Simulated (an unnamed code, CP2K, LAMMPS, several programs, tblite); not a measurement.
Energy against volume for Zn4Se3S as one 8-atom ordering (P-43m) on the zincblende lattice, at fixed shape and fractional coordinates, computed by several methods (PBE and r2SCAN, where shown, with plane waves in the unnamed code); the cell shown is that of r2SCAN. With free coordinates or axes held, a curve is too stiff, and on another method's shape its minimum isn't the method's own volume. Space group P-43m (No. 215), cubic; a = 5.596 Å in the conventional setting, 21.90 Å³ an atom. Around S lie 4 Zn at 2.36 Å; around Zn lie 1 S at 2.36 Å and 3 Se at 2.44 Å; around Se lie 4 Zn at 2.44 Å. These are computed values for a spin-unpolarised cell that may be hypothetical; none is a measurement. Energies count from each curve's lowest point; fits are third-order Birch-Murnaghan.

```cif
data_structure
_symmetry_space_group_name_H-M 'P-43m'
_symmetry_Int_Tables_number 215
_cell_length_a 5.5957
_cell_length_b 5.5957
_cell_length_c 5.5957
_cell_angle_alpha 90.000
_cell_angle_beta 90.000
_cell_angle_gamma 90.000
_cell_volume 175.21
loop_
_atom_site_label
_atom_site_type_symbol
_atom_site_symmetry_multiplicity
_atom_site_Wyckoff_symbol
_atom_site_fract_x
_atom_site_fract_y
_atom_site_fract_z
_atom_site_occupancy
S1 S 1 a 0.00000 0.00000 0.00000 1
Zn1 Zn 4 e 0.75648 0.75648 0.75648 1
Se1 Se 3 c 0.50000 0.50000 0.00000 1
```

Problem. PBE, on the shape of its own relaxed cell, gives
```csv
V (Å³/atom),E (meV/atom)
21.293,17.35
21.973,4.18
22.653,0.00
23.332,3.46
24.012,13.37
```
What equilibrium volume and bulk modulus follow?

Solution. V₀ = 22.67 Å³ an atom and B₀ = 60 GPa.

PBE/SZV (CP2K), on the shape of the cell shown:

| V (Å³/atom) | E (meV/atom) |
| --- | --- |
| 19.273 | 204.83 |
| 20.587 | 82.36 |
| 21.901 | 18.11 |
| 23.215 | 0.00 |
| 24.529 | 11.53 |

The points scatter about a smooth fit, so no fit is quoted.

GFN1-xTB (tblite), on the shape of the cell shown, as a cluster of 64 atoms at the zone centre:

| V (Å³/atom) | E (meV/atom) |
| --- | --- |
| 19.273 | 254.66 |
| 20.587 | 127.94 |
| 21.901 | 51.77 |
| 23.215 | 12.29 |
| 24.529 | 0.00 |

This method gives a far smaller gap than DFT in a full basis, or none.
The lowest point is an end point, so the minimum isn't bracketed.

light PBE (260 eV, its own mesh), on the shape of the cell shown:
```tsv
V (Å³/atom)	E (meV/atom)
20.149	120.14
21.025	31.03
21.901	37.63
22.777	0.00
23.653	32.83
24.529	38.42
```
The points scatter about a smooth fit, as a low cutoff and a light mesh can make them, so no fit is quoted.

Problem. CdTeZnSeHgS0.sw (LAMMPS), on the shape of its own relaxed cell, gives
```tsv
V (Å³/atom)	E (meV/atom)
20.763	21.40
21.426	4.94
22.088	0.00
22.751	4.41
23.414	17.02
```
What equilibrium volume and bulk modulus follow?

Solution. V₀ = 22.09 Å³ an atom and B₀ = 77 GPa.

Spin-orbit coupling is left out.

Wall times, where recorded: PBE single point in the unnamed code (11 runs, 8 atoms), 1 to 5.5 s each on 2 threads. They ran on Arm Neoverse V1. The times give a sense of scale. The hosts were shared, and the unnamed code was a development build.
